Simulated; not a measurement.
# Ga4P4H: the cost of one run

Computed with an electronic-structure code (DFT PBE+D3(BJ), scalar-relativistic, plane waves, PAW, unless a step's input says otherwise).

3 further runs of the same task are left out: 3 set aside as unsound or not needed.

### 1 The starting structure

The structure is trigonal, space group P3m1 (No. 156). The conventional cell has a = 3.881 Å, b = 3.881 Å, c = 28.000 Å, α = 90.00°, β = 90.00°, γ = 120.00°. Around Ga (site symmetry 3m) lie 3 P at 2.28 Å. P (site symmetry 3m) is surrounded by 3 Ga at 2.28 Å.

Coordinates:

```
Ga P
1.0
     3.88121    0.00000    0.00000
    -1.94060    3.36122    0.00000
     0.00000    0.00000   28.00000
Ga P
1 1
Direct
  0.33333 0.66667 0.50709
  0.66667 0.33333 0.49291
```

This sheet was relaxed beforehand with the same method; its gap on the mesh is 1.76 eV.

### 3 Plan of the scan

Atoms count from 1 in the order of the input.

H is moved over the surface cell; relaxed at each place: the height of the adsorbate's atoms; substrate rigid; the origin of the map has the adsorbate above Ga1.

- position of H9 along the first surface vector, from above Ga1: 6 values from 0.000 to 0.833, periodic
- position of H9 along the second surface vector, from above Ga1: 6 values from 0.000 to 0.833, periodic

Relaxed at each point: the height of the adsorbate's atoms; substrate rigid. Points are written as (first, second).

The two vectors of the plane (Å): (3.881, 0.000, 0.000); (-1.941, 3.361, 0.000).

(The set-up runs are not shown.)

### 4 Grid point (0/6, 0/6) of the map's two axes

File input.yaml:

```yaml
crystal:
  lattice:
    - [7.762415894, 0.0, 0.0]
    - [-3.881207947, 6.7224493589, 0.0]
    - [0.0, 0.0, 15.8968055074]
  atoms:
    - { symbol: Ga, position: [0.1666666667, 0.3333333333, 0.2765842172] }
    - { symbol: Ga, position: [0.1666666667, 0.8333333333, 0.2765842172] }
    - { symbol: Ga, position: [0.6666666667, 0.3333333333, 0.2765842172] }
    - { symbol: Ga, position: [0.6666666667, 0.8333333333, 0.2765842172] }
    - { symbol: P, position: [0.3333333333, 0.1666666667, 0.251622881] }
    - { symbol: P, position: [0.3333333333, 0.6666666667, 0.251622881] }
    - { symbol: P, position: [0.8333333333, 0.1666666667, 0.251622881] }
    - { symbol: P, position: [0.8333333333, 0.6666666667, 0.251622881] }
    - { symbol: H, position: [0.1666666667, 0.3333333333, 0.3734590264], spin: 1.0 }
basis:
  ecutwfc: 420
kpoints:
  mp_grid: { grid: [6, 6, 1] }
hamiltonian:
  xc: pbe
  pseudopotentials: { kind: paw, paw: { folder: soft_1 } }
  dispersion: d3bj
scf:
  occupations: { method: gaussian, width: 0.05 }
output:
  forces: true
  eigenvalues: true
  populations: true
magnetization:
  spin_polarized: true
relax:
  adjacent_minimum: "off"
  f_tol: 0.025
  max_steps: 16
  constraints: [{ sites: [0, 1, 2, 3, 4, 5, 6, 7] }, { sites: [8], fix: xy }]
efield:
  axis: 3
  dipole_correction: true
  ramp_width: 0.04
```

Started as:

```console
> dft run input.yaml --threads 2 --pin off --max-ram 6144MiB --backend cpu --events-out ev --progress --plain --runs-dir out
```

What time and memory should one allow on 2 threads of Arm Neoverse V1, shared host?

About 1.8 min, with a peak of 1.2 GiB.
